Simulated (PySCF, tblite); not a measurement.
**C6H10OSeSi: geometry, infrared bands and NMR shifts**

What infrared bands and NMR shifts should C6H10OSeSi (`CCC1=C[SiH2][Se]C=CO1`) show?

Programs: tblite 0.8.0 and PySCF 2.14.0, with density-fitted response routines of our own. Each step states its level of theory. These are calculated values for one molecule in the gas phase, unless marked as measured. Atoms count from 0, in the outputs and in this text.

### 1 Starting geometry

19 atoms, charge 0, multiplicity 1; geometry from: force field or distance geometry start.

Bonds of the start (Å): C0–C1 1.49, C1–C2 1.52, C2–C3 1.28, C3–Si4 1.83, Si4–Se5 2.28, Se5–C6 1.92, C6–C7 1.30, C7–O8 1.36, O8–C2 1.35, C0–H9 1.12, C0–H10 1.10, C0–H11 1.12, C1–H12 1.09, C1–H13 1.12, C3–H14 1.10, Si4–H15 1.46, Si4–H16 1.46, C6–H17 1.08, C7–H18 1.11.

### 2 Relaxing the molecule with GFN2-xTB

The job: settings as JSON, then the geometry in Å.

```
{"job": {"kind": "relax", "xc": "GFN2-xTB", "basis": "xTB"}, "charge": 0, "multiplicity": 1}
C     -2.637800     0.422700    -0.771600
C     -1.869600    -0.235200     0.320800
C     -0.362200    -0.095100     0.150600
C      0.229600    -1.226600     0.035500
Si     1.963800    -1.782100    -0.179700
Se     3.266000    -0.003200    -0.743300
C      2.464300     1.468100     0.189500
C      1.242900     1.813800     0.460000
O      0.086900     1.181900     0.122800
H     -3.694400     0.067200    -0.678700
H     -2.216900     0.243400    -1.777300
H     -2.676900     1.512200    -0.525200
H     -2.163300    -1.282200     0.427700
H     -2.070800     0.258900     1.300500
H     -0.457900    -2.084400     0.112500
H      2.030300    -2.851200    -1.174000
H      2.444300    -2.307400     1.092600
H      3.211300     2.147400     0.585200
H      1.200500     2.761000     1.044400
```

The run is started by

```bash
$ OMP_NUM_THREADS=1 python probes_run.py task.json out
```

The driver reads the jobs from task.json and runs them one after another.

What it wrote:

```text
step      E/eV     max force
  0    -730.81802    3.790
  1    -731.01793    2.657
  2    -731.16612    0.915
  3    -731.26453    0.867
  4    -731.33192    0.924
  5    -731.38424    0.812
  6    -731.41408    0.435
  7    -731.43592    0.442
  8    -731.45003    0.392
  9    -731.46159    0.321
 10    -731.47284    0.295
 11    -731.48454    0.319
 12    -731.49487    0.261
 13    -731.50273    0.232
 14    -731.50876    0.224
 15    -731.51410    0.201
 16    -731.51901    0.166
 17    -731.52286    0.147
 18    -731.52588    0.135
 19    -731.52892    0.133
 20    -731.53253    0.162
 21    -731.53661    0.185
 22    -731.54079    0.157
 23    -731.54494    0.187
 24    -731.54938    0.184
 25    -731.55468    0.223
 26    -731.56101    0.250
 27    -731.56748    0.197
 28    -731.57363    0.233
 29    -731.58034    0.220
 30    -731.58767    0.237
 31    -731.59493    0.230
 32    -731.60210    0.203
 33    -731.60897    0.229
 34    -731.61564    0.216
 35    -731.62197    0.248
 36    -731.62163    0.368
 37    -731.62929    0.189
 38    -731.63143    0.132
 39    -731.63635    0.108
 40    -731.63785    0.127
 41    -731.64057    0.102
 42    -731.64168    0.085
 43    -731.64286    0.081
 44    -731.64384    0.066
 45    -731.64456    0.059
 46    -731.64506    0.050
 47    -731.64553    0.053
 48    -731.64618    0.055
 49    -731.64692    0.076
 50    -731.64792    0.092
 51    -731.64934    0.093
 52    -731.65113    0.086
 53    -731.65300    0.134
 54    -731.65469    0.152
 55    -731.65624    0.129
 56    -731.65778    0.089
 57    -731.65923    0.108
 58    -731.66056    0.098
 59    -731.66180    0.077
 60    -731.66289    0.068
 61    -731.66379    0.057
 62    -731.66456    0.057
 63    -731.66523    0.054
 64    -731.66578    0.050
 65    -731.66624    0.054
 66    -731.66663    0.045
 67    -731.66701    0.046
 68    -731.66731    0.036
 69    -731.66754    0.028
 70    -731.66770    0.027
 71    -731.66786    0.032
 72    -731.66802    0.030
 73    -731.66812    0.020
 74    -731.66819    0.018
 75    -731.66825    0.019
 76    -731.66833    0.020
 77    -731.66841    0.021
 78    -731.66847    0.016
 79    -731.66852    0.016
 80    -731.66856    0.016
 81    -731.66862    0.014
 82    -731.66868    0.014
 83    -731.66872    0.013
 84    -731.66875    0.014
 85    -731.66878    0.014
 86    -731.66882    0.015
 87    -731.66889    0.019
 88    -731.66896    0.019
 89    -731.66901    0.016
 90    -731.66905    0.014
 91    -731.66909    0.014
 92    -731.66917    0.017
 93    -731.66925    0.019
 94    -731.66932    0.018
 95    -731.66936    0.016
 96    -731.66939    0.014
 97    -731.66942    0.011
 98    -731.66944    0.009
```

Step by step: (not every step is listed)

| step | energy from step 0 (eV) | largest force (eV/Å) |
| --- | --- | --- |
| 0 | 0.0000 | 3.7897 |
| 1 | -0.1999 | 2.6570 |
| 2 | -0.3481 | 0.9155 |
| 3 | -0.4465 | 0.8673 |
| 4 | -0.5139 | 0.9236 |
| 5 | -0.5662 | 0.8120 |
| 6 | -0.5961 | 0.4348 |
| 7 | -0.6179 | 0.4418 |
| 8 | -0.6320 | 0.3922 |
| 16 | -0.7010 | 0.1661 |
| 24 | -0.7314 | 0.1839 |
| 32 | -0.7841 | 0.2028 |
| 40 | -0.8198 | 0.1272 |
| 48 | -0.8282 | 0.0549 |
| 56 | -0.8398 | 0.0894 |
| 64 | -0.8478 | 0.0504 |
| 72 | -0.8500 | 0.0303 |
| 80 | -0.8505 | 0.0159 |
| 88 | -0.8509 | 0.0190 |
| 93 | -0.8512 | 0.0188 |
| 94 | -0.8513 | 0.0182 |
| 95 | -0.8513 | 0.0163 |
| 96 | -0.8514 | 0.0141 |
| 97 | -0.8514 | 0.0108 |
| 98 | -0.8514 | 0.0087 |

Distances of close pairs at the start and the end, largest changes first:

| bond | before (Å) | after (Å) | change (Å) |
| --- | --- | --- | --- |
| C2–C3 | 1.282 | 1.339 | +0.057 |
| C0–C1 | 1.489 | 1.529 | +0.041 |
| C6–C7 | 1.298 | 1.331 | +0.034 |
| C0–H9 | 1.119 | 1.087 | -0.032 |
| C0–H11 | 1.118 | 1.087 | -0.030 |
| C3–Si4 | 1.834 | 1.864 | +0.030 |
| C7–H18 | 1.114 | 1.088 | -0.026 |
| C1–H13 | 1.116 | 1.092 | -0.024 |

The next job starts from the end point, and lists it.

### 3 Vibrational analysis with GFN2-xTB

The job: settings as JSON, then the geometry in Å.

```
{"job": {"kind": "ir", "xc": "GFN2-xTB", "basis": "xTB"}, "charge": 0, "multiplicity": 1}
C     -2.490781     0.515403    -0.852209
C     -1.983110    -0.192676     0.404807
C     -0.473668    -0.250601     0.389674
C      0.183959    -1.367953     0.054223
Si     2.016784    -1.648287    -0.135701
Se     2.765752     0.137658    -1.374841
C      2.322132     1.367910     0.008766
C      1.224716     1.518511     0.747588
O     -0.004564     0.952900     0.801099
H     -3.576007     0.574593    -0.840376
H     -2.180308    -0.026959    -1.742258
H     -2.088480     1.524264    -0.903627
H     -2.393391    -1.200496     0.458361
H     -2.303388     0.364957     1.286824
H     -0.449195    -2.213754    -0.173988
H      2.310143    -2.843480    -0.918005
H      2.761512    -1.609649     1.123774
H      3.122605     2.070548     0.193395
H      1.225486     2.336362     1.465032
```

What it wrote:

```text
mode    cm-1     km/mol
  1      35.9      0.13
  2      47.5      0.95
  3      93.3      3.84
  4     131.7      0.69
  5     182.3      1.50
  6     193.9      0.66
  7     235.7      2.76
  8     275.9      1.24
  9     343.4      8.30
 10     357.9     18.78
 11     380.5     16.98
 12     455.2     51.28
 13     491.7     16.74
 14     541.0      6.30
 15     551.9      3.66
 16     610.9     14.91
 17     644.1    243.49
 18     711.5     15.61
 19     725.5     33.85
 20     751.6    124.17
 21     764.7    193.43
 22     783.1     51.36
 23     810.8      1.28
 24     855.3      0.29
 25     895.5     13.62
 26     977.1      8.16
 27    1077.5      5.68
 28    1080.1      5.63
 29    1092.4     65.74
 30    1134.1    121.40
 31    1226.8      2.36
 32    1252.1     56.42
 33    1295.5     32.13
 34    1308.5      1.75
 35    1346.1     25.35
 36    1407.2      1.72
 37    1467.5      2.82
 38    1495.7      5.86
 39    1500.5      3.71
 40    1630.8    174.36
 41    1642.8    121.30
 42    2246.4    250.93
 43    2293.9    247.07
 44    2985.6     16.69
 45    2993.2     17.96
 46    3006.2     18.37
 47    3040.3     34.88
 48    3042.0     44.66
 49    3045.2     18.84
 50    3048.2     13.66
 51    3057.8     19.04
```

Which atoms move in the most intense modes:

| cm⁻¹ | km/mol | atoms |
| --- | --- | --- |
| 644 | 243.5 | H16 57 %, H15 32 % |
| 752 | 124.2 | H14 36 %, H15 19 %, H16 17 % |
| 765 | 193.4 | H16 29 %, H14 27 %, H15 25 % |
| 1134 | 121.4 | H14 28 %, C2 25 %, O8 19 % |
| 1631 | 174.4 | C2 37 %, C3 27 %, C7 20 %, C6 12 % |
| 1643 | 121.3 | C7 37 %, C6 27 %, C2 19 %, C3 13 % |
| 2246 | 250.9 | H16 97 % |
| 2294 | 247.1 | H15 97 % |

### 4 NMR shieldings: PBE0/pcSseg-1

Same as in step 3 but for these lines:

```diff
@@ -1,2 +1,2 @@
-{"job": {"kind": "ir", "xc": "GFN2-xTB", "basis": "xTB"}, "charge": 0, "multiplicity": 1}
+{"job": {"kind": "nmr", "xc": "PBE0", "basis": "pcSseg-1"}, "charge": 0, "multiplicity": 1}
 C     -2.490781     0.515403    -0.852209
```

Method: GIAO PBE0/pcSseg-1 NMR shielding, non-relativistic, gas phase.

What it wrote:

```text
coarse grid: 74728 points
cycle   1  E = -2999.7520421527  dE =  2.746e-01  |g| = 8.461e-01  |ddm| = 4.218e+00
cycle   2  E = -2999.7379096533  dE =  1.413e-02  |g| = 7.212e-01  |ddm| = 9.091e-01
cycle   3  E = -2999.8213212909  dE = -8.341e-02  |g| = 1.797e-01  |ddm| = 5.881e-01
cycle   4  E = -2999.8274793589  dE = -6.158e-03  |g| = 4.497e-02  |ddm| = 1.480e-01
cycle   5  E = -2999.8278670520  dE = -3.877e-04  |g| = 1.555e-02  |ddm| = 5.006e-02
cycle   6  E = -2999.8279253761  dE = -5.832e-05  |g| = 4.705e-03  |ddm| = 1.710e-02
cycle   7  E = -2999.8279296128  dE = -4.237e-06  |g| = 1.357e-03  |ddm| = 4.903e-03
final grid: 157176 points
cycle   8  E = -2999.8279750846  dE =  7.324e-07  |g| = 2.354e-03  |ddm| = 3.879e-03
cycle   9  E = -2999.8279716485  dE =  3.436e-06  |g| = 4.580e-03  |ddm| = 5.774e-03
cycle  10  E = -2999.8279762847  dE = -4.636e-06  |g| = 3.314e-04  |ddm| = 3.966e-03
cycle  11  E = -2999.8279763143  dE = -2.958e-08  |g| = 3.544e-05  |ddm| = 3.551e-04
cycle  12  E = -2999.8279763145  dE = -2.074e-10  |g| = 8.549e-06  |ddm| = 3.375e-05
converged SCF energy = -2999.8279763145

GIAO shielding tensors (ppm)
atom      isotropic    diamagn.    paramagn.     s11        s22        s33       span
  0 C      169.858     246.401     -76.543    155.797    168.263    185.513     29.716
  1 C      145.980     248.676    -102.695    123.799    139.922    174.220     50.421
  2 C        6.825     252.900    -246.075   -117.276     43.673     94.078    211.353
  3 C       85.081     262.209    -177.129    -19.465    112.648    162.059    181.524
  4 Si     392.395     879.176    -486.781    348.135    404.537    424.513     76.378
  5 Se    1788.488    3002.328   -1213.841   1329.440   1663.192   2372.831   1043.390
  6 C       78.002     257.316    -179.315    -17.475     96.834    154.646    172.122
  7 C       32.897     245.996    -213.099    -74.950     76.029     97.612    172.563
  8 O      121.319     400.513    -279.194     39.740     89.871    234.346    194.606
  9 H       30.556      27.429       3.127     26.193     27.338     38.136     11.943
 10 H       30.591      30.023       0.568     26.777     29.683     35.312      8.535
 11 H       30.224      30.204       0.021     25.917     30.080     34.676      8.760
 12 H       29.617      31.378      -1.762     25.508     29.342     34.000      8.493
 13 H       29.431      30.516      -1.085     25.918     28.297     34.078      8.160
 14 H       26.560      33.483      -6.923     22.179     26.885     30.615      8.435
 15 H       26.848      27.986      -1.138     22.377     24.471     33.695     11.318
 16 H       26.340      27.841      -1.500     22.432     24.454     32.135      9.703
 17 H       26.181      29.666      -3.484     20.526     25.355     32.664     12.138
 18 H       24.874      29.099      -4.225     20.077     25.241     29.304      9.227
```

Wall time 52 s (1 thread of Intel Xeon 6975P-C, shared host); peak memory 1 GiB.

Shifts follow as δ = σ(reference) − σ, with reference shieldings (ppm) from runs at the same level and on the same kind of geometry: 1H TMS 31.72, 13C TMS 186.9, 29Si TMS 349.2, 17O H2O 336.1, 77Se Me2Se 1758. The references are single molecules in the gas phase, so shifts against H2O, NH3, PH3, H3PO4 or CFCl3 are not on the usual liquid scales and can be off by tens of ppm. Atoms listed in one row are averaged.

| atoms | environment | σ (ppm) | δ (ppm) |
| --- | --- | --- | --- |
| C2 | alkene carbon bearing oxygen | 6.8 | 180.1 |
| C7 | alkene carbon bearing oxygen | 32.9 | 154.0 |
| C6 | β carbon of an enol-ether or enamine type C=C | 78.0 | 108.9 |
| C3 | β carbon of an enol-ether or enamine type C=C | 85.1 | 101.8 |
| C1 | allylic sp3 CH2 | 146.0 | 40.9 |
| C0 | methyl carbon | 169.9 | 17.1 |
| H18 | hydrogen on an alkene carbon bearing oxygen | 24.87 | 6.84 |
| H17 | hydrogen on a β carbon of an enol-ether or enamine type C=C | 26.18 | 5.54 |
| H14 | hydrogen on a β carbon of an enol-ether or enamine type C=C | 26.56 | 5.16 |
| H15, H16 | hydrogen on a silicon bonded to C, Se, in a 7-membered ring | 26.59 | 5.12 |
| H12, H13 | hydrogen on an allylic sp3 CH2 | 29.52 | 2.19 |
| H9, H10, H11 | hydrogen on a methyl carbon | 30.46 | 1.26 |
| Si4 | silicon bonded to C, Se, 2 H, in a 7-membered ring | 392.4 | -43.2 |
| Se5 | selenium bonded to C, Si, in a 7-membered ring | 1788 | -30 |
| O8 | ether oxygen | 121.3 | 214.8 |

The run also stored atomic charges by several schemes (e):

| atoms | Mulliken | IAO | Hirshfeld | ESP fit |
| --- | --- | --- | --- | --- |
| C0 | -0.28 | -0.42 | -0.12 | -0.17 |
| C1 | -0.19 | -0.26 | -0.07 | -0.03 |
| C2 | 0.15 | 0.24 | 0.10 | 0.06 |
| C3 | -0.44 | -0.55 | -0.20 | -0.27 |
| Si4 | 0.72 | 0.64 | 0.28 | 0.15 |
| Se5 | -0.27 | -0.07 | -0.05 | -0.11 |
| C6 | -0.32 | -0.37 | -0.11 | -0.32 |
| C7 | 0.22 | 0.04 | 0.02 | 0.13 |
| O8 | -0.46 | -0.28 | -0.07 | -0.14 |

Mayer bond orders: C0–C1 1.03, C1–C2 1.03, C2–C3 1.78, C3–Si4 0.91, Si4–Se5 0.89, Se5–C6 1.05, C6–C7 1.78, C7–O8 1.00, O8–C2 0.97.

Ring of atoms C2, C3, Si4, Se5, C6, C7, O8: NICS(0) 0.2, NICS(1) -0.8, NICS(1)zz 5.2 ppm (means of both faces).

The fields below are evaluated on a grid from the run's orbitals.

Frontier orbitals at PBE0/pcSseg-1, with the share of their density that lies nearest to each atom:

| orbital | energy (eV) | lies on |
| --- | --- | --- |
| HOMO | -6.02 | Se5 53 %; C3, C6, C7 about 9 % each; O8 8 % |
| LUMO | -0.57 | C2 25 %; C3 17 %; C6 9 % |

ELF in a plane through or near 6 of the atoms.

Ten even steps from ' ' (0.00) to '@' (1.00):
```
                                                        
                                                        
                                                        
                                                        
          ::##%%++  ......                              
          %%@@@@@@====++==..        --::                
          ++@@@@@@**%%%%++..      **@@@@==              
            ::**--::##**::  ..    %%@@@@++::----        
        ..::::++%%##==..    ..    ++@@**##@@@@@@**      
      ::++**##++====::      ::..  ::==####@@@@@@%%      
      --**####**++**--    ::++--  ::**--**@@@@@@**      
      ..==++++##%%##++::--**##--    --==::::==--        
          ..::++==..::++****++::                        
            ..==++--::----==++==                        
            ++@@@@@@%%::  ..++++..                      
          ..@@@@@@@@@@--    ....                        
            **@@@@@@@@::                                
              ::**++::                                  
                                                        
                                                        
```
The map spans 12.5 Å across and 11.0 Å up, centred on the molecule. Atoms in the plane (x, y in Å): C0 (2.6, 0.3), C6 (-2.2, 1.4), H9 (3.7, 0.3), H11 (2.2, 1.3), H15 (-2.4, -2.9), H17 (-3.0, 2.2).

On the surface of density 0.002 e/bohr³ the electrostatic potential runs from -0.96 V near Se5 to 1.03 V near H18.

### 5 Results

| quantity | value |
| --- | --- |
| strongest single infrared mode (GFN2-xTB) | 2246 cm⁻¹, 251 km/mol |
| zero-point energy (GFN2-xTB) | 88.0 kcal/mol |
| 13C shifts against TMS (PBE0/pcSseg-1) | 180.1, 154.0, 108.9, 101.8, 40.9, 17.1 ppm |
| 1H shifts against TMS (PBE0/pcSseg-1, means over atoms taken as alike) | 6.84, 5.54, 5.16, 5.12, 2.19, 1.26 ppm |
| 29Si shifts against TMS (PBE0/pcSseg-1) | -43.2 ppm |
| 77Se shifts against Me2Se (PBE0/pcSseg-1) | -30 ppm |
| 17O shifts against H2O (PBE0/pcSseg-1) | 214.8 ppm |
| surface potential, least and greatest | -0.96 V and 1.03 V |

What this shows: The optimisation took 98 steps and gained 0.851 eV; among the close pairs (by a distance rule), C2–C3 changed most, from 1.282 to 1.339 Å. No mode is imaginary among the 51: a minimum at this level. The strongest single mode, at 2246 cm⁻¹, moves mainly H16. GFN2-xTB is a fitted tight-binding method: band positions and strengths are rough. Its intensities can rank the bands wrongly. The most deshielded hydrogen is H18 (hydrogen on an alkene carbon bearing oxygen), at 6.84 ppm: olefinic region. At PBE0/pcSseg-1: The largest span, 1043 ppm, is at Se5, where the paramagnetic term is -1214 ppm. At PBE0/pcSseg-1, counted by nearest atom on the grid, the HOMO lies on Se5 53 %; C3, C6, C7 about 9 % each, the LUMO on C2 25 %; C3 17 %. Spin-orbit coupling is left out, which matters for shieldings and couplings at and beside the heavy atoms.
